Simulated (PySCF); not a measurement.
# HoCl₂+: ligand-field states, part 2 of 2

PySCF 2.14.0. Atoms count from 0. Earlier steps stand in the parts before.

## 6. Ligand-field states: state-averaged CASSCF (bond angle at 135°)

What the job is given:

```
{"job": {"kind": "lf", "basis": {"metal": "x2c-TZVPall", "ligand": "x2c-SVPall"}, "nevpt": false, "reuse": true}, "charge": 1, "metal": "Ho", "open_shell": "f10"}
Ho     0.000000     0.000000     0.000000
Cl     0.907342     0.000000     2.190518
Cl     0.907342     0.000000    -2.190518
```

Level: state-averaged CASSCF of the metal f shell, state-interaction spin-orbit coupling.

Log:

```text
basis functions 140, electrons 100, active (10e, 7o)
start from the orbitals of the previous structure
stage 1: DIIS on the effective Fock matrix, level shift 0.30
cycle   1  E = -13532.4741038738  dE = -1.353e+04  max|g| = 2.822e+01
cycle   2  E = -13533.5097143963  dE = -1.036e+00  max|g| = 3.566e-01
cycle   3  E = -13533.4526281101  dE =  5.709e-02  max|g| = 3.238e-01
cycle   4  E = -13533.1759110252  dE =  2.767e-01  max|g| = 4.612e-01
cycle   5  E = -13531.8523870302  dE =  1.324e+00  max|g| = 1.081e+00
cycle   6  E = -13532.2805207514  dE = -4.281e-01  max|g| = 8.232e-01
cycle   7  E = -13532.6042961415  dE = -3.238e-01  max|g| = 6.749e-01
cycle   8  E = -13532.8355429083  dE = -2.312e-01  max|g| = 5.895e-01
cycle   9  E = -13533.0204754785  dE = -1.849e-01  max|g| = 4.679e-01
cycle  10  E = -13533.2317433112  dE = -2.113e-01  max|g| = 3.413e-01
cycle  11  E = -13533.2299578029  dE =  1.786e-03  max|g| = 3.719e-01
cycle  12  E = -13533.0726459550  dE =  1.573e-01  max|g| = 4.072e-01
cycle  13  E = -13532.9989094782  dE =  7.374e-02  max|g| = 4.990e-01
cycle  14  E = -13532.6754340185  dE =  3.235e-01  max|g| = 6.202e-01
cycle  15  E = -13532.6338074005  dE =  4.163e-02  max|g| = 6.327e-01
stage 2: quasi-Newton rotations from the point of smallest gradient
cycle  17  E = -13533.5745727308  dE = -1.219e-01  max|g| = 1.664e-01
cycle  18  E = -13533.5985726415  dE = -2.400e-02  max|g| = 2.141e-01
cycle  20  E = -13533.6002880837  dE = -1.715e-03  max|g| = 2.518e-01
cycle  21  E = -13533.6207989291  dE = -2.051e-02  max|g| = 3.427e-02
cycle  22  E = -13533.6210221642  dE = -2.232e-04  max|g| = 2.070e-03
cycle  23  E = -13533.6210319199  dE = -9.756e-06  max|g| = 9.773e-04
cycle  24  E = -13533.6210337018  dE = -1.782e-06  max|g| = 4.113e-04
cycle  25  E = -13533.6210338166  dE = -1.148e-07  max|g| = 8.304e-05
cycle  26  E = -13533.6210338299  dE = -1.329e-08  max|g| = 1.471e-05
cycle  27  E = -13533.6210338306  dE = -6.730e-10  max|g| = 4.829e-06
converged average energy = -13533.6210338306

 mult deg   label        CASSCF/cm-1   NEVPT2/cm-1
   5   2   5I                  0.0
   5   2   5I                385.1
   5   2   5I                529.5
   5   2   5I                611.5
   5   1   5A1               681.9
   5   1   5B2               697.5
   5   1   5A2               733.0
   5   1   5B1               817.8
   5   1   5A1               822.6
   5   1   5B2             17653.8
   5   1   5A2             17745.1
   5   1   5B1             17906.6
   5   1   5A1             18151.0
   5   1   5B2             18156.6
   5   1   5A1             18165.3
   5   2   5F              18692.4
   3   2   3K              21543.8
   3   1   3K              21553.0
   3   1   3K              21553.9
   3   1   3A1             21553.9
   3   2   3K              21562.6
   3   1   3B2             21576.4
   3   1   3A1             21576.4
   3   2   3K              21591.4
   3   2   3K              21613.9
   3   2   3K              21628.5
   3   2   3H              26912.6
   3   1   3B2             27194.1
   3   1   3A1             27194.1
   3   1   3B1             27432.8
   3   1   3A2             27433.8
   3   1   3B2             27602.4
   3   1   3A1             27616.9
   3   1   3B1             27689.4
   3   1   3A2             27745.2
   3   1   3B2             27756.6
   5   1   5B2             28308.8
   5   1   5A1             28310.3
   5   1   5A2             28320.1
   5   1   5B1             28369.4
   5   2   5G              28392.6
   5   1   5A2             28395.8
   5   2   5G              28422.4
   3   2   3G              29538.5
   3   2   3G              29617.4
   3   1   3A1             29641.0
   3   1   3B2             29663.9
   3   1   3A2             29674.8
   3   2   3L              29699.3
   3   1   3B2             29785.2
   3   1   3A2             29795.3
   3   1   3A1             29797.1
   3   1   3B1             29808.0
   3   1   3B1             29855.8
   3   1   3A1             29858.0
   3   1   3A2             29870.7
   3   1   3B2             29928.1
   3   1   3A1             29931.2
   3   1   3B1             30075.4
   3   1   3A2             30075.5

spin-orbit levels / cm-1
      0.00  x2  5I 0.94 3K 0.05
    262.83  x2  5I 0.68 5I 0.27 3K 0.04
    413.04  x2  5I 0.50 5I 0.39 5I 0.06
    503.48  x1  5I 0.44 5I 0.36 5I 0.13
    503.50  x1  5I 0.44 5I 0.36 5I 0.13
    569.04  x1  5I 0.45 5I 0.21 5A1 0.13
    569.29  x1  5I 0.45 5I 0.21 5B2 0.12
    622.75  x1  5A1 0.31 5I 0.28 5A2 0.13
    626.51  x1  5I 0.29 5B2 0.24 5A1 0.18
    659.05  x1  5A1 0.37 5A2 0.34 5I 0.11
    682.26  x1  5B2 0.35 5A2 0.21 5B1 0.16
    691.75  x1  5A2 0.37 5B2 0.19 5A1 0.19
    753.34  x1  5B1 0.44 5A1 0.41 3K 0.05
    754.00  x1  5A1 0.43 5B1 0.41 3K 0.05
   5095.45  x2  5I 0.69 5I 0.27
   5287.32  x2  5I 0.38 5I 0.36 5I 0.23
   5434.10  x1  5I 0.43 5I 0.40 5I 0.09
   5434.12  x1  5I 0.43 5I 0.40 5I 0.09
   5538.31  x1  5I 0.34 5A1 0.23 5B2 0.19
   5538.60  x1  5I 0.34 5A1 0.22 5B2 0.21
   5609.05  x1  5A2 0.28 5I 0.25 5I 0.22
   5612.79  x1  5A2 0.27 5I 0.26 5I 0.22
   5650.31  x1  5I 0.29 5A2 0.20 5B2 0.17
   5669.74  x1  5A1 0.32 5I 0.31 5A1 0.12
   5680.51  x1  5B1 0.25 5A1 0.23 5B2 0.20
   5723.97  x1  5A1 0.35 5B1 0.22 5B2 0.14
   5724.86  x1  5B1 0.38 5A1 0.18 5B2 0.15
   8758.81  x2  5I 0.55 5I 0.34 5I 0.08
   8929.09  x2  5I 0.36 5I 0.35 5I 0.15
   9088.77  x1  5I 0.37 5I 0.28 5A1 0.13
```

Run time: 10 s. Hardware: 1 thread of Intel Xeon 6975P-C, shared host; peak memory 0.42 GiB.

Key values:

```csv
quantity,value
spin-orbit constant ζ,2156 cm⁻¹
```

Powder susceptibility:

```csv
T (K),χT (cm³ K/mol),μ(eff)
2,12.321,9.93
20,12.477,9.99
100,13.112,10.24
300,13.734,10.48
```

## 7. Ligand-field states: state-averaged CASSCF (bond angle at 120°)

The job, as its differences from that of step 6:

```diff
@@ -2,3 +2,3 @@
 Ho     0.000000     0.000000     0.000000
-Cl     0.907342     0.000000     2.190518
-Cl     0.907342     0.000000    -2.190518
+Cl     1.185500     0.000000     2.053346
+Cl     1.185500     0.000000    -2.053346
```

Method: state-averaged CASSCF of the metal f shell, state-interaction spin-orbit coupling.

Log:

```text
basis functions 140, electrons 100, active (10e, 7o)
start from the orbitals of the previous structure
stage 1: DIIS on the effective Fock matrix, level shift 0.30
cycle   1  E = -13532.5177560643  dE = -1.353e+04  max|g| = 2.000e+01
cycle   2  E = -13533.5130598511  dE = -9.953e-01  max|g| = 3.756e-01
cycle   3  E = -13533.4802138279  dE =  3.285e-02  max|g| = 2.735e-01
cycle   4  E = -13533.0182695084  dE =  4.619e-01  max|g| = 5.466e-01
cycle   5  E = -13531.7690847827  dE =  1.249e+00  max|g| = 1.187e+00
cycle   6  E = -13530.8458014382  dE =  9.233e-01  max|g| = 1.595e+00
cycle   7  E = -13530.7761910241  dE =  6.961e-02  max|g| = 1.610e+00
cycle   8  E = -13530.1504990068  dE =  6.257e-01  max|g| = 1.787e+00
cycle   9  E = -13529.8282806970  dE =  3.222e-01  max|g| = 1.973e+00
cycle  10  E = -13530.6113010074  dE = -7.830e-01  max|g| = 1.744e+00
cycle  11  E = -13530.3658211501  dE =  2.455e-01  max|g| = 1.843e+00
cycle  12  E = -13530.9626338649  dE = -5.968e-01  max|g| = 1.630e+00
cycle  13  E = -13530.4245817459  dE =  5.381e-01  max|g| = 1.842e+00
cycle  14  E = -13530.9932538337  dE = -5.687e-01  max|g| = 1.599e+00
cycle  15  E = -13533.0385414141  dE = -2.045e+00  max|g| = 3.785e-01
stage 2: quasi-Newton rotations from the point of smallest gradient
cycle  17  E = -13533.5843940149  dE = -1.042e-01  max|g| = 1.669e-01
cycle  18  E = -13533.6036032285  dE = -1.921e-02  max|g| = 1.987e-01
cycle  20  E = -13533.6052100919  dE = -1.607e-03  max|g| = 2.313e-01
cycle  21  E = -13533.6225482751  dE = -1.734e-02  max|g| = 2.813e-02
cycle  22  E = -13533.6227203061  dE = -1.720e-04  max|g| = 1.552e-03
cycle  23  E = -13533.6227263862  dE = -6.080e-06  max|g| = 6.296e-04
cycle  24  E = -13533.6227273757  dE = -9.895e-07  max|g| = 2.649e-04
cycle  25  E = -13533.6227274430  dE = -6.726e-08  max|g| = 5.285e-05
cycle  26  E = -13533.6227274510  dE = -8.034e-09  max|g| = 1.236e-05
cycle  27  E = -13533.6227274515  dE = -5.184e-10  max|g| = 3.835e-06
converged average energy = -13533.6227274515

 mult deg   label        CASSCF/cm-1   NEVPT2/cm-1
   5   2   5I                  0.0
   5   2   5I                234.8
   5   2   5I                393.2
   5   1   5A2               474.7
   5   1   5B1               481.4
   5   1   5A1               513.8
   5   1   5B2               550.3
   5   1   5A2               553.2
   5   2   5I                659.9
   5   1   5B2             17638.3
   5   1   5A2             17648.3
   5   1   5B1             17888.3
   5   1   5A1             18034.7
   5   1   5A1             18050.8
   5   1   5B2             18058.1
   5   2   5F              18496.7
   3   1   3B2             21426.7
   3   1   3A2             21426.7
   3   1   3A1             21434.6
   3   1   3K              21438.1
   3   2   3K              21438.6
   3   1   3A2             21439.1
   3   1   3B2             21451.6
   3   1   3A1             21451.6
   3   2   3K              21467.6
   3   2   3K              21487.8
   3   2   3K              21491.6
   3   1   3B1             26915.2
   3   1   3A2             26915.2
   3   1   3B2             27116.9
   3   1   3A1             27117.1
   3   1   3B1             27306.1
   3   1   3A2             27311.6
   3   1   3B2             27434.3
   3   1   3A1             27470.4
   3   1   3B1             27516.7
   3   1   3A2             27599.2
   3   1   3B2             27605.1
   5   1   5A2             28148.8
   5   1   5A1             28176.0
   5   1   5B2             28178.3
   5   1   5A1             28215.0
   5   1   5B1             28222.7
   5   1   5B2             28244.3
   5   1   5A2             28251.1
   5   1   5A1             28265.9
   5   1   5B1             28280.2
   3   2   3G              29417.3
   3   1   3A2             29503.6
   3   1   3B1             29508.3
   3   1   3A1             29545.5
   3   2   3G              29590.9
   3   1   3B1             29624.1
   3   1   3A1             29625.1
   3   2   3L              29678.3
   3   1   3A1             29691.1
   3   1   3B1             29695.7
   3   1   3A1             29749.3
   3   1   3B1             29769.2
   3   1   3A2             29803.3

spin-orbit levels / cm-1
      0.00  x2  5I 0.93 3K 0.05
    157.26  x2  5I 0.68 5I 0.26 3K 0.04
    284.18  x1  5I 0.50 5I 0.38 5I 0.06
    284.22  x1  5I 0.50 5I 0.38 5I 0.06
    372.19  x1  5I 0.43 5A2 0.19 5B1 0.17
    372.63  x1  5I 0.43 5B1 0.19 5A2 0.17
    431.23  x1  5A2 0.31 5I 0.21 5A1 0.17
    434.91  x1  5B1 0.27 5I 0.21 5A2 0.18
    465.56  x1  5A1 0.38 5A2 0.28 5A2 0.15
    483.37  x1  5B1 0.28 5B2 0.24 5A1 0.18
    491.33  x1  5A1 0.33 5A2 0.30 5B1 0.13
    533.81  x1  5B2 0.35 5A2 0.28 5I 0.25
    534.03  x1  5A2 0.34 5B2 0.29 5I 0.24
    607.46  x1  5I 0.90
    607.49  x1  5I 0.90
   5061.02  x2  5I 0.69 5I 0.27
   5197.87  x1  5I 0.38 5I 0.36 5I 0.23
   5197.88  x1  5I 0.38 5I 0.36 5I 0.23
   5309.90  x1  5I 0.40 5A2 0.22 5B1 0.20
   5310.12  x1  5I 0.40 5B1 0.21 5A2 0.21
   5394.83  x1  5I 0.32 5A1 0.26 5I 0.20
   5397.38  x1  5I 0.32 5A1 0.23 5I 0.19
   5449.94  x1  5A2 0.25 5I 0.24 5B1 0.21
   5464.82  x1  5A2 0.32 5I 0.26 5A2 0.20
   5485.27  x1  5B2 0.24 5A2 0.24 5A2 0.12
   5523.87  x1  5I 0.33 5B1 0.19 5A2 0.15
   5527.16  x1  5I 0.32 5A1 0.21 5B2 0.20
   5585.94  x1  5I 0.66 5B2 0.13 5A2 0.12
   5586.09  x1  5I 0.66 5B2 0.13 5A2 0.12
   8708.39  x2  5I 0.55 5I 0.32 5I 0.09
```

Wall time 9.9 s (1 thread of Intel Xeon 6975P-C, shared host); peak memory 0.42 GiB.

In short:

```csv
quantity,value
spin-orbit constant ζ,2155 cm⁻¹
```

Powder susceptibility:

```csv
T (K),χT (cm³ K/mol),μ(eff)
2,12.157,9.86
20,12.441,9.97
100,13.337,10.33
300,13.806,10.51
```

## 8. Ligand field across the series

From the CASSCF states (cm⁻¹; the spread is that of the fitted one-electron ligand-field levels):

```csv
step,setting,ground state,next state,orbital spread,ζ,"μ(eff), 300 K"
3,bond angle at 170,5I,5I at 723,2911,2156,10.39
4,bond angle at 160,5I,5I at 654,2743,2156,10.41
5,bond angle at 150,5I,5I at 554,2493,2156,10.44
6,bond angle at 135,5I,5I at 385,2039,2156,10.48
7,bond angle at 120,5I,5I at 235,1589,2155,10.51
```

## 9. Outcome

The summary covers parts 1 to 2.

```
                                                                  quantity                               value
spin-orbit constant ζ (step 3, state-averaged CASSCF (bond angle at 170°))                           2156 cm⁻¹
         ground multiplicity, μ(eff) at 300 K (step 3, 2 donors at 2.37 Å)                         5, 10.39 μB
         ground multiplicity, μ(eff) at 300 K (step 4, 2 donors at 2.37 Å)                         5, 10.41 μB
         ground multiplicity, μ(eff) at 300 K (step 5, 2 donors at 2.37 Å)                         5, 10.44 μB
         ground multiplicity, μ(eff) at 300 K (step 6, 2 donors at 2.37 Å)                         5, 10.48 μB
         ground multiplicity, μ(eff) at 300 K (step 7, 2 donors at 2.37 Å)                         5, 10.51 μB
                                                                      runs  1 failed, 0 ended on unsound input
```

**Reading.** In step 3, χT goes from 12.39 at 2 K to 13.51 cm³ K/mol at 300 K, as higher levels fill or mix in. 
